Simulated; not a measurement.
# Al3Pd2: what a guessed cell relaxes into, part 2 of 4

Aim: relax a trial structure of Al3Pd2 and see where it ends.

DFT PBE, scalar-relativistic, plane waves, PAW.

### 3 Rough relaxation on the coarse mesh

input.yaml reads:

```yaml
crystal:
  lattice:
    - [0.0, 3.61940928, 3.77317973]
    - [3.35447256, 0.0, 3.77317973]
    - [3.35447256, 3.61940928, 0.0]
  atoms:
    - { symbol: Al, position: [0.61270292, 0.88729708, 0.88729708] }
    - { symbol: Al, position: [0.88729708, 0.61270292, 0.61270292] }
    - { symbol: Al, position: [0.25, 0.25, 0.25] }
    - { symbol: Pd, position: [0.34491177, 0.34491177, 0.65508823] }
    - { symbol: Pd, position: [0.65508823, 0.65508823, 0.34491177] }
basis:
  ecutwfc: 420
kpoints:
  mp_grid: { grid: [4, 4, 4] }
hamiltonian:
  xc: pbe
scf:
  occupations: { method: gaussian, width: 0.1 }
  lower_state_search: "off"
output:
  forces: true
  stress: true
  eigenvalues: true
relax:
  adjacent_minimum: "off"
  f_tol: 0.04
  max_steps: 70
  cell: { stress_tol: 0.4 }
```

Run with:

```sh
dft run input.yaml --threads 1 --pin off --max-ram 2560MiB --backend cpu --events-out ev --progress --plain --runs-dir out
```

Log:

```text
Warning: RAYON_NUM_THREADS=1 ignored (pool sized by the plan → 1); use --threads N
Engine: dft, aarch64-unknown-linux-gnu
Pseudopotentials: kind: paw
Pseudopotential: Al, paw, valence charge 3, recommended cutoff 420 eV (normal), Al.paw
Pseudopotential: Pd, paw, valence charge 18, recommended cutoff 420 eV (normal), Pd.paw
Functional definition: PBE
  parameter kappa = 0.804
  parameter beta = 0.06672455060314922
  exchange = pbe_x(kappa = kappa, mu = beta*pi^2/3)
  correlation = pbe_c(beta = beta)
Crystal: 5 atoms, lattice volume = 91.622 Å³
Basis set: ecut = 420 eV, 1779 PW (Γ), exchange–correlation on 72×72×72 points (8 copies of the dense FFT grid, shifted against one another)
Bands: 28, of which v1, the nominal top of the filled ones, is band 23 counted from 1 (22 counted from 0)
Symmetry: 4 space group operations
Space group: F222 (ITA 22), of the structure as read, at distance tolerance 4.5e-5 Å
k-points: 18 of 64 (time reversal used)
Non-local potential: Al, projectors of the file, l = 0: 2, l = 1: 2, l = 2: 1
Non-local potential: Pd, projectors of the file, l = 0: 2, l = 1: 2, l = 2: 2, l = 3: 1
PAW form: soft (Blöchl's): semilocal exchange-correlation on the pseudo side does not see the compensation charge
PAW one-centre angular grid: Al, 110 points (default); XC on 64 Gauss nodes
PAW one-centre angular grid: Pd, 590 points (default); XC on 64 Gauss nodes
Initial density: superposition of atomic densities (neutral atoms: chi_scale 0, normalization atom), corrected by the library's trained network
Initial wavefunctions: pseudopotential atomic-orbital guess
Functional: x = pbe(κ = 0.804, μ = 0.2195149727645171), c = pbe(β = 0.06672455060314922)
SCF iter   1: F=—  HF=-15551.111506 eV  |F-HF|=—  |Δ(HF+E_count)|=         —  Δρ=5.05e-3  dr2=1.76e-2  ethr=1.77e-3  ⟨swp⟩=6.1  Hψ=2316  notcnv=0
preconditioner: auto → LDOS  [metal: Δε(μ)=0.087 eV  Ē_g=7.139 eV  σ=0.100 eV  W_gap=0.45  n_scr=18 (ndim 8)  ℏωp=20.9 eV  f_vac=0.025  D(μ)=2.62/eV (n_scr^D=14)  β→1.0]
SCF iter   2: F=—  HF=-15551.111909 eV  |F-HF|=—  |Δ(HF+E_count)|=   4.03e-4  Δρ=3.03e-3  dr2=7.09e-3  ethr=3.90e-5  ⟨swp⟩=2.0  Hψ=894  notcnv=0  defer=1
SCF iter   3: F=—  HF=-15551.110813 eV  |F-HF|=—  |Δ(HF+E_count)|=   1.10e-3  Δρ=9.28e-4  dr2=7.18e-4  ethr=1.57e-5  ⟨swp⟩=2.2  Hψ=801  notcnv=0  defer=1
SCF iter   4: F=—  HF=-15551.110701 eV  |F-HF|=—  |Δ(HF+E_count)|=   1.13e-4  Δρ=1.98e-4  dr2=5.23e-5  ethr=1.60e-6  ⟨swp⟩=2.2  Hψ=779  notcnv=0  defer=1
SCF iter   5: F=—  HF=-15551.110725 eV  |F-HF|=—  |Δ(HF+E_count)|=   2.43e-5  Δρ=6.36e-5  dr2=5.61e-6  ethr=1.16e-7  ⟨swp⟩=2.0  Hψ=744  notcnv=0  defer=1
SCF iter   6: F=—  HF=-15551.110724 eV  |F-HF|=—  |Δ(HF+E_count)|=   9.04e-7  Δρ=2.85e-5  dr2=9.04e-7  ethr=1.25e-8  ⟨swp⟩=2.2  Hψ=755  notcnv=0  defer=1
SCF iter   7: F=-15551.110724 eV  HF=-15551.110724 eV  |F-HF|=5.64e-9  |Δ(HF+E_count)|=   1.49e-7  Δρ=5.74e-6  dr2=3.85e-8  ethr=2.22e-10  ⟨swp⟩=7.2  Hψ=2500  notcnv=0
SCF 1 converged in 7 iterations: F = -15551.110724 eV  dr2 = 3.85e-8
relax step   1: F+E_penalty+E_count = -15551.11072390 eV  Δ(F+E_penalty+E_count) = +0.000e0 eV  max|allowed force component| = 9.074e0 eV/Å  Δτ_max = 0.0000 Å  P = +44.103 GPa  Ω = 91.622 Å³  (7 SCF iters, dr2 threshold 1.00e-7 eV, accepted)
Crystal: 5 atoms, lattice volume = 102.836 Å³
Basis set: ecut = 420 eV, 2027 PW (Γ), exchange–correlation on 72×72×72 points (8 copies of the dense FFT grid, shifted against one another)
Initial density: handed on by an earlier stage of this run
Initial wavefunctions: those handed on with the density
iter 1 solved again at ethr=1.69e-3 eV; its pass at ethr=3.10e-3 eV (dr2=7.62e-1 eV) is discarded
SCF iter   1: F=—  HF=-15554.628017 eV  |F-HF|=—  |Δ(HF+E_count)|=         —  Δρ=1.81e-2  dr2=7.66e-1  ethr=1.69e-3  ⟨swp⟩=1.0  Hψ=3015  notcnv=0
preconditioner: auto → LDOS  [metal: Δε(μ)=0.049 eV  Ē_g=6.736 eV  σ=0.100 eV  W_gap=0.26  n_scr=18 (ndim 8)  ℏωp=19.7 eV  f_vac=0.039  D(μ)=2.90/eV (n_scr^D=14)  β→1.0]
SCF iter   2: F=—  HF=-15554.512154 eV  |F-HF|=—  |Δ(HF+E_count)|=   1.16e-1  Δρ=1.61e-2  dr2=3.17e-1  ethr=1.69e-3  ⟨swp⟩=2.9  Hψ=941  notcnv=0
SCF iter   3: F=—  HF=-15554.459956 eV  |F-HF|=—  |Δ(HF+E_count)|=   5.22e-2  Δρ=6.14e-3  dr2=5.25e-2  ethr=7.05e-4  ⟨swp⟩=2.1  Hψ=973  notcnv=0  defer=17
SCF iter   4: F=—  HF=-15554.450103 eV  |F-HF|=—  |Δ(HF+E_count)|=   9.85e-3  Δρ=1.24e-3  dr2=2.86e-3  ethr=1.17e-4  ⟨swp⟩=2.1  Hψ=680  notcnv=0  defer=17
SCF iter   5: F=—  HF=-15554.449658 eV  |F-HF|=—  |Δ(HF+E_count)|=   4.44e-4  Δρ=3.01e-4  dr2=9.71e-5  ethr=6.35e-6  ⟨swp⟩=2.0  Hψ=699  notcnv=0  defer=17
SCF iter   6: F=—  HF=-15554.449674 eV  |F-HF|=—  |Δ(HF+E_count)|=   1.58e-5  Δρ=8.98e-5  dr2=9.23e-6  ethr=2.16e-7  ⟨swp⟩=2.0  Hψ=745  notcnv=0  defer=17
SCF iter   7: F=—  HF=-15554.449673 eV  |F-HF|=—  |Δ(HF+E_count)|=   9.07e-7  Δρ=2.02e-5  dr2=5.80e-7  ethr=2.05e-8  ⟨swp⟩=2.1  Hψ=730  notcnv=0  defer=17
SCF iter   8: F=-15554.449674 eV  HF=-15554.449674 eV  |F-HF|=1.82e-9  |Δ(HF+E_count)|=   3.38e-7  Δρ=5.31e-6  dr2=3.33e-8  ethr=1.11e-9  ⟨swp⟩=8.4  Hψ=2317  notcnv=0
SCF 2 converged in 8 iterations: F = -15554.449674 eV  dr2 = 3.33e-8
relax step   2: F+E_penalty+E_count = -15554.44967356 eV  Δ(F+E_penalty+E_count) = -3.339e0 eV  max|allowed force component| = 2.716e0 eV/Å  Δτ_max = 0.0759 Å  P = +22.280 GPa  Ω = 102.836 Å³  energy of the carried Pulay correction = -4.127e-3 eV  (8 SCF iters, dr2 threshold 5.00e-7 eV, accepted)
Crystal: 5 atoms, lattice volume = 113.581 Å³
Basis set: ecut = 420 eV, 2185 PW (Γ), exchange–correlation on 72×72×72 points (8 copies of the dense FFT grid, shifted against one another)
iter 1 solved again at ethr=1.20e-3 eV; its pass at ethr=3.10e-3 eV (dr2=5.40e-1 eV) is discarded
SCF iter   1: F=—  HF=-15555.854819 eV  |F-HF|=—  |Δ(HF+E_count)|=         —  Δρ=1.45e-2  dr2=5.56e-1  ethr=1.20e-3  ⟨swp⟩=1.0  Hψ=2609  notcnv=0
preconditioner: auto → LDOS  [metal: Δε(μ)=0.047 eV  Ē_g=6.194 eV  σ=0.100 eV  W_gap=0.26  n_scr=18 (ndim 8)  ℏωp=18.8 eV  f_vac=0.044  D(μ)=3.80/eV (n_scr^D=26)  β→1.0]
SCF iter   2: F=—  HF=-15555.764924 eV  |F-HF|=—  |Δ(HF+E_count)|=   8.99e-2  Δρ=1.14e-2  dr2=1.59e-1  ethr=1.20e-3  ⟨swp⟩=2.4  Hψ=848  notcnv=0
SCF iter   3: F=—  HF=-15555.741452 eV  |F-HF|=—  |Δ(HF+E_count)|=   2.35e-2  Δρ=5.11e-3  dr2=4.28e-2  ethr=3.54e-4  ⟨swp⟩=2.4  Hψ=1028  notcnv=0  defer=18
SCF iter   4: F=—  HF=-15555.734610 eV  |F-HF|=—  |Δ(HF+E_count)|=   6.84e-3  Δρ=1.34e-3  dr2=4.30e-3  ethr=9.51e-5  ⟨swp⟩=2.5  Hψ=725  notcnv=0  defer=18
SCF iter   5: F=—  HF=-15555.733927 eV  |F-HF|=—  |Δ(HF+E_count)|=   6.83e-4  Δρ=3.86e-4  dr2=2.15e-4  ethr=9.56e-6  ⟨swp⟩=2.0  Hψ=675  notcnv=0  defer=18
SCF iter   6: F=—  HF=-15555.733961 eV  |F-HF|=—  |Δ(HF+E_count)|=   3.40e-5  Δρ=7.09e-5  dr2=6.85e-6  ethr=4.78e-7  ⟨swp⟩=2.0  Hψ=728  notcnv=0  defer=18
SCF iter   7: F=—  HF=-15555.733964 eV  |F-HF|=—  |Δ(HF+E_count)|=   2.66e-6  Δρ=2.30e-5  dr2=7.07e-7  ethr=1.52e-8  ⟨swp⟩=2.0  Hψ=730  notcnv=0  defer=18
SCF iter   8: F=-15555.733964 eV  HF=-15555.733964 eV  |F-HF|=1.03e-8  |Δ(HF+E_count)|=   6.08e-7  Δρ=4.57e-6  dr2=3.20e-8  ethr=1.11e-9  ⟨swp⟩=8.4  Hψ=2276  notcnv=0
SCF 3 converged in 8 iterations: F = -15555.733964 eV  dr2 = 3.20e-8
relax step   3: F+E_penalty+E_count = -15555.73396437 eV  Δ(F+E_penalty+E_count) = -1.284e0 eV  max|allowed force component| = 1.154e0 eV/Å  Δτ_max = 0.0341 Å  P = +9.529 GPa  Ω = 113.581 Å³  energy of the carried Pulay correction = -7.661e-3 eV  (8 SCF iters, dr2 threshold 5.00e-7 eV, accepted)
[... from here on, the SCF cycles and remarks between the steps are left out ...]
relax step   4: F+E_penalty+E_count = -15556.18531483 eV  Δ(F+E_penalty+E_count) = -4.514e-1 eV  max|allowed force component| = 9.378e-2 eV/Å  Δτ_max = 0.0377 Å  P = +0.876 GPa  Ω = 124.194 Å³  energy of the carried Pulay correction = -1.081e-2 eV  (8 SCF iters, dr2 threshold 5.00e-7 eV, accepted)
relax step   5: F+E_penalty+E_count = -15556.21255125 eV  Δ(F+E_penalty+E_count) = -2.724e-2 eV  max|allowed force component| = 4.976e-2 eV/Å  Δτ_max = 0.0381 Å  P = +0.071 GPa  Ω = 123.289 Å³  energy of the carried Pulay correction = -1.055e-2 eV  (7 SCF iters, dr2 threshold 5.00e-7 eV, accepted)
relax step   6: F+E_penalty+E_count = -15556.24392902 eV  Δ(F+E_penalty+E_count) = -3.138e-2 eV  max|allowed force component| = 1.038e-1 eV/Å  Δτ_max = 0.0353 Å  P = -0.548 GPa  Ω = 121.642 Å³  energy of the carried Pulay correction = -1.008e-2 eV  (7 SCF iters, dr2 threshold 5.00e-7 eV, accepted)
relax step   7: F+E_penalty+E_count = -15556.29661396 eV  Δ(F+E_penalty+E_count) = -5.268e-2 eV  max|allowed force component| = 1.875e-1 eV/Å  Δτ_max = 0.0495 Å  P = -0.869 GPa  Ω = 118.657 Å³  energy of the carried Pulay correction = -9.206e-3 eV  (8 SCF iters, dr2 threshold 5.00e-7 eV, accepted)
relax step   8: F+E_penalty+E_count = -15556.41303056 eV  Δ(F+E_penalty+E_count) = -1.164e-1 eV  max|allowed force component| = 3.642e-1 eV/Å  Δτ_max = 0.0703 Å  P = -1.023 GPa  Ω = 113.837 Å³  energy of the carried Pulay correction = -7.740e-3 eV  (7 SCF iters, dr2 threshold 5.00e-7 eV, accepted)
relax step   9: F+E_penalty+E_count = -15556.60646117 eV  Δ(F+E_penalty+E_count) = -1.934e-1 eV  max|allowed force component| = 5.983e-1 eV/Å  Δτ_max = 0.0787 Å  P = -1.078 GPa  Ω = 108.501 Å³  energy of the carried Pulay correction = -6.036e-3 eV  (7 SCF iters, dr2 threshold 5.00e-7 eV, accepted)
relax step  10: F+E_penalty+E_count = -15556.87901719 eV  Δ(F+E_penalty+E_count) = -2.726e-1 eV  max|allowed force component| = 8.318e-1 eV/Å  Δτ_max = 0.0930 Å  P = -1.336 GPa  Ω = 103.098 Å³  energy of the carried Pulay correction = -4.218e-3 eV  (7 SCF iters, dr2 threshold 5.00e-7 eV, accepted)
relax step  11: F+E_penalty+E_count = -15557.21814943 eV  Δ(F+E_penalty+E_count) = -3.391e-1 eV  max|allowed force component| = 9.828e-1 eV/Å  Δτ_max = 0.1113 Å  P = -1.107 GPa  Ω = 97.643 Å³  energy of the carried Pulay correction = -2.276e-3 eV  (7 SCF iters, dr2 threshold 5.00e-7 eV, accepted)
relax step  12: F+E_penalty+E_count = -15557.56984854 eV  Δ(F+E_penalty+E_count) = -3.517e-1 eV  max|allowed force component| = 3.489e-1 eV/Å  Δτ_max = 0.1620 Å  P = -1.413 GPa  Ω = 93.157 Å³  energy of the carried Pulay correction = -5.944e-4 eV  (7 SCF iters, dr2 threshold 5.00e-7 eV, accepted)
relax step  13: F+E_penalty+E_count = -15557.48952061 eV  Δ(F+E_penalty+E_count) = +8.033e-2 eV  max|allowed force component| = 6.151e-1 eV/Å  Δτ_max = 0.0715 Å  P = +4.077 GPa  Ω = 87.768 Å³  energy of the carried Pulay correction = +1.537e-3 eV  (6 SCF iters, dr2 threshold 5.00e-7 eV, rejected (line search))
relax step  14: F+E_penalty+E_count = -15557.63476400 eV  Δ(F+E_penalty+E_count) = -6.492e-2 eV  max|allowed force component| = 4.638e-2 eV/Å  Δτ_max = 0.0394 Å  P = +1.244 GPa  Ω = 90.637 Å³  energy of the carried Pulay correction = +3.866e-4 eV  (8 SCF iters, accepted)
relax step  15: F+E_penalty+E_count = -15557.63976751 eV  Δ(F+E_penalty+E_count) = -5.004e-3 eV  max|allowed force component| = 2.729e-2 eV/Å  Δτ_max = 0.0053 Å  P = -0.209 GPa  Ω = 91.915 Å³  energy of the carried Pulay correction = -1.141e-4 eV  (6 SCF iters, dr2 threshold 5.00e-7 eV, accepted)
relax step  16: F+E_penalty+E_count = -15557.64037851 eV  Δ(F+E_penalty+E_count) = -6.110e-4 eV  max|allowed force component| = 1.858e-3 eV/Å  Δτ_max = 0.0025 Å  P = -0.001 GPa  Ω = 91.861 Å³  energy of the carried Pulay correction = -9.332e-5 eV  (6 SCF iters, dr2 threshold 5.00e-7 eV, accepted)
relax step  17: F+E_penalty+E_count = -15557.87003563 eV  Δ(F+E_penalty+E_count) = -2.297e-1 eV  max|allowed force component| = 4.802e-3 eV/Å  Δτ_max = 0.0000 Å  P = +3.312 GPa  Ω = 91.861 Å³  stress off target by 6.56e0 GPa  SCF on the basis re-selected at this cell (its energy is not comparable with the rows above)  (6 SCF iters)
relax step  18: F+E_penalty+E_count = -15557.91887681 eV  Δ(F+E_penalty+E_count) = -4.884e-2 eV  max|allowed force component| = 3.463e-2 eV/Å  Δτ_max = 0.0048 Å  P = +0.963 GPa  Ω = 94.174 Å³  energy of the carried Pulay correction = -9.361e-4 eV  (6 SCF iters, dr2 threshold 5.00e-7 eV, accepted)
relax step  19: F+E_penalty+E_count = -15557.92345756 eV  Δ(F+E_penalty+E_count) = -4.581e-3 eV  max|allowed force component| = 6.573e-3 eV/Å  Δτ_max = 0.0011 Å  P = -0.006 GPa  Ω = 95.178 Å³  energy of the carried Pulay correction = -1.424e-3 eV  (6 SCF iters, dr2 threshold 5.00e-7 eV, accepted)
Basis set: ecut = 420 eV, 1859 PW (Γ), exchange–correlation on 72×64×90 points (8 copies of the dense FFT grid, shifted against one another)
iter 1 solved again at ethr=5.34e-8 eV; its pass at ethr=3.10e-3 eV (dr2=2.40e-5 eV) is discarded
SCF iter   1: F=—  HF=-15557.924465 eV  |F-HF|=—  |Δ(HF+E_count)|=         —  Δρ=1.97e-4  dr2=1.40e-6  ethr=5.34e-8  ⟨swp⟩=3.3  Hψ=3565  notcnv=0
preconditioner: auto → Kerker (q_TF=auto, 2.408 Å⁻¹)  [metal: Δε(μ)=0.069 eV  Ē_g=5.815 eV  σ=0.100 eV  W_gap=0.37  n_scr=18 (ndim 8)  ℏωp=20.5 eV  f_vac=0.000  D(μ)=3.23/eV (n_scr^D=18)]
SCF iter   2: F=—  HF=-15557.924632 eV  |F-HF|=—  |Δ(HF+E_count)|=   1.66e-4  Δρ=9.97e-5  dr2=3.29e-7  ethr=3.12e-9  ⟨swp⟩=2.6  Hψ=887  notcnv=0
SCF iter   3: F=—  HF=-15557.924690 eV  |F-HF|=—  |Δ(HF+E_count)|=   5.79e-5  Δρ=9.67e-6  dr2=9.86e-9  ethr=7.32e-10  ⟨swp⟩=2.2  Hψ=753  notcnv=0
iter 4 did not close the SCF: its close was put off for the readings that it lacked (scf_convergence_deferred on its scf_iter line)
SCF iter   4: F=-15557.924690 eV  HF=-15557.924690 eV  |F-HF|=1.27e-10  |Δ(HF+E_count)|=   4.96e-7  Δρ=1.17e-6  dr2=2.43e-9  ethr=2.19e-11  ⟨swp⟩=2.4  Hψ=810  notcnv=0
iter 5 did not close the SCF: its close was put off for the readings that it lacked (scf_convergence_deferred on its scf_iter line)
SCF iter   5: F=-15557.924690 eV  HF=-15557.924690 eV  |F-HF|=5.46e-12  |Δ(HF+E_count)|=  5.02e-10  Δρ=3.52e-7  dr2=2.64e-10  ethr=5.40e-12  ⟨swp⟩=2.0  Hψ=685  notcnv=0
SCF iter   6: F=-15557.924690 eV  HF=-15557.924690 eV  |F-HF|=1.09e-11  |Δ(HF+E_count)|=  6.55e-11  Δρ=9.54e-8  dr2=1.31e-11  ethr=1.00e-12  ⟨swp⟩=1.9  Hψ=1425  notcnv=0
SCF 20 converged in 6 iterations: F = -15557.924690 eV  dr2 = 1.31e-11
relax step  20: F+E_penalty+E_count = -15557.92469009 eV  Δ(F+E_penalty+E_count) = -1.233e-3 eV  max|allowed force component| = 6.524e-3 eV/Å  Δτ_max = 0.0000 Å  P = -0.025 GPa  Ω = 95.178 Å³  stress off target by 3.76e-2 GPa  SCF on the basis re-selected at this cell (its energy is not comparable with the rows above)  (6 SCF iters)
basis re-selected at this cell: Δ(F+E_penalty+E_count) = -1.233e-3 eV, ΔP = -0.019 GPa vs the last step (what re-selecting the basis moved, of the pressure what is left beyond the Pulay correction that the steps carried, after the strain that the cell walked since its last selection, with what the two solves' SCF thresholds leave and, on support functions, any second-order correction that the steps lacked; it is no measure of the basis error at this ecutwfc). The dense FFT grid was sized anew with the basis: this SCF ran on 36×32×45 points, the steps before it on 36×32×40, so part of this shift can come from that change (see relax.cell in the input reference). This SCF's stress stands 3.76e-2 GPa from its target on what of the cell is left free (relax.cell.stress_tol is 4.00e-1 GPa) and its largest allowed force component is 6.52e-3 eV/Å (relax.f_tol is 4.00e-2 eV/Å): within both
SCF converged after 6 iterations
Free energy (F): -15557.924690 eV
Harris-Foulkes:  -15557.924690 eV  (|F-HF|=1.09e-11)
Internal energy: -15557.908531 eV  (E = F + TS)
E sigma→0 (E₀):  -15557.916611 eV
Entropy (-TS):   -0.016159 eV (-3.232 meV/atom)
Fermi energy:    9.367622 eV
--- Per-component energies (eV) ---
  E_band       = -600.148815
  E_kinetic    = 1096.983826
  E_local      = -6516.779857  (includes V_loc(G=0)·N_el)
  E_nonlocal   = 466.369626
  E_hartree    = 2767.223287
  E_xc         = -454.718111
  E_vxc        = -507.463616  (∫ρ·V_xc dr)
  E_paw        = -8904.543240  (= ΣΔE_a)
  E_vpaw       = -673.705478  (= ΣTr[D̂ρ^β])
  E_aug_tail   = 0.000392  (compensation charges beyond the density's cutoff)
  E_ewald      = -4012.444454
  E_smearing   = -0.016159  (= −TS)
  E_closure    = 0.000000  (closes the sum)
  Σ components = -15557.924690   (vs F -15557.924690, Δ=0.00e0)
--- Forces (eV/Å), atoms counted from 1 ---
  atom   1  Al    -0.00652438    -0.00000000     0.00000000
  atom   2  Al     0.00652438     0.00000000     0.00000000
  atom   3  Al     0.00000000     0.00000000     0.00000000
  atom   4  Pd     0.00000000    -0.00000000    -0.00069922
  atom   5  Pd    -0.00000000     0.00000000     0.00069922
  max |Σ_I F_I| component: 5.08e-21 eV/Å
--- Stress (GPa, compression-positive) ---
       -0.033130       0.000000      -0.000000
        0.000000      -0.037624       0.000000
       -0.000000       0.000000      -0.003613
  P = ⅓ Tr σ = -0.0248 GPa (-0.248 kbar)
--- Band table (eV; the first three rows and the last of 18) ---
  k-point 0: bands = ["-74.6758", "-74.6413", "-40.6589", "-40.6253", "-40.5555", "-40.2466", "-40.2145", "-40.1996", "0.3000", "5.0078", "5.1035", "5.9722", "6.0478", "6.0566", "6.1160", "6.8237", "7.9995", "8.1398", "8.1515", "8.4610", "8.6086", "8.7648", "9.2625", "10.0015", "10.6978", "10.7909", "12.1822", "12.4243"]
  k-point 1: bands = ["-74.6707", "-74.6463", "-40.6540", "-40.6302", "-40.5041", "-40.2525", "-40.2419", "-40.2192", "0.8628", "4.4454", "5.5167", "5.6570", "5.8404", "6.0223", "6.3132", "6.5178", "7.0788", "7.5945", "8.0514", "8.0950", "8.2783", "8.6995", "9.3335", "9.9766", "11.0537", "11.9586", "12.7060", "13.1522"]
  k-point 2: bands = ["-74.6585", "-74.6585", "-40.6421", "-40.6421", "-40.3792", "-40.3790", "-40.2307", "-40.2306", "2.3916", "2.4760", "5.5098", "5.6729", "6.1528", "6.3391", "6.5233", "6.7011", "6.9493", "6.9814", "7.3816", "7.4052", "8.2354", "8.6876", "8.7204", "9.2241", "12.9928", "13.1163", "13.5433", "14.0217"]
  k-point 17: bands = ["-74.6757", "-74.6414", "-40.6599", "-40.6244", "-40.5557", "-40.2485", "-40.2128", "-40.1996", "2.9552", "3.4035", "4.3302", "5.1103", "5.4020", "5.5709", "6.1079", "6.4007", "7.1223", "7.1236", "7.7578", "7.7894", "8.1217", "8.2555", "8.5578", "10.0618", "12.1946", "14.3925", "14.4406", "15.4447"]
--- Relaxed structure (18 steps of the walk, 17 accepted, 2 SCFs on fresh bases) ---
  F+E_penalty+E_count = -15557.92469009 eV   max|allowed force component| = 6.524e-3 eV/Å   (the final SCF, on the basis selected at the relaxed cell)
  cell:  # Å, volume = 95.1783 Å³
    - [0.0, 4.570937818517523, 2.622532484270862]
    - [3.9699211132788688, 0.0, 2.622532484270862]
    - [3.9699211132788688, 4.570937818517523, 0.0]
  atoms:
    - { symbol: Al, position: [0.5904132448487859, 0.9095867551512141, 0.909586755151214] }
    - { symbol: Al, position: [0.9095867551512141, 0.5904132448487859, 0.590413244848786] }
    - { symbol: Al, position: [0.25, 0.24999999999999994, 0.25] }
    - { symbol: Pd, position: [0.25000748424958835, 0.25000748424958835, 0.7499925157504117] }
    - { symbol: Pd, position: [0.7499925157504118, 0.7499925157504118, 0.2500074842495882] }
```

Wall time 1.8 min (1 thread of Arm Neoverse V1, shared host); peak memory 0.33 GiB.

The steps of the relaxation:

| step | E - E(step 1) (eV/cell) | largest force component (eV/Å) | pressure (GPa) | volume (Å³) |
| --- | --- | --- | --- | --- |
| 1 | 0.0000 | 9.0741 | 44.10 | 91.62 |
| 2 | -3.3389 | 2.7163 | 22.28 | 102.84 |
| 3 | -4.6232 | 1.1539 | 9.53 | 113.58 |
| 4 | -5.0746 | 0.0938 | 0.88 | 124.19 |
| 5 | -5.1018 | 0.0498 | 0.07 | 123.29 |
| 6 | -5.1332 | 0.1038 | -0.55 | 121.64 |
| 7 | -5.1859 | 0.1875 | -0.87 | 118.66 |
| 8 | -5.3023 | 0.3642 | -1.02 | 113.84 |
| 9 | -5.4957 | 0.5983 | -1.08 | 108.50 |
| 10 | -5.7683 | 0.8318 | -1.34 | 103.10 |
| 11 | -6.1074 | 0.9828 | -1.11 | 97.64 |
| 12 | -6.4591 | 0.3489 | -1.41 | 93.16 |
| 13 | -6.3788 | 0.6151 | 4.08 | 87.77 |
| 14 | -6.5240 | 0.0464 | 1.24 | 90.64 |
| 15 | -6.5290 | 0.0273 | -0.21 | 91.91 |
| 16 | -6.5297 | 0.0019 | 0.00 | 91.86 |
| 17 | -6.7593 | 0.0048 | 3.31 | 91.86 |
| 18 | -6.8082 | 0.0346 | 0.96 | 94.17 |
| 19 | -6.8127 | 0.0066 | -0.01 | 95.18 |
| 20 | -6.8140 | 0.0065 | -0.02 | 95.18 |

Step 1 is the start. Steps 17, 20 each repeat the geometry before them on a plane-wave basis chosen anew, so the energy can jump there without any move. Step 13 was tried and not accepted.

Lengths and angles in the start's conventional setting:

|  | before | after | change |
| --- | --- | --- | --- |
| a (Å) | 6.709 | 7.940 | +18.3 % |
| b (Å) | 7.239 | 9.142 | +26.3 % |
| c (Å) | 7.546 | 5.245 | -30.5 % |
| volume (Å³/atom) | 18.32 | 19.04 | +3.9 % |
| shortest distance (Å) | 1.842 | 2.396 | +30.0 % |
| space group (0.01 Å) | F222 | Fmmm | changed |

(Continued in part 3 of 4.)
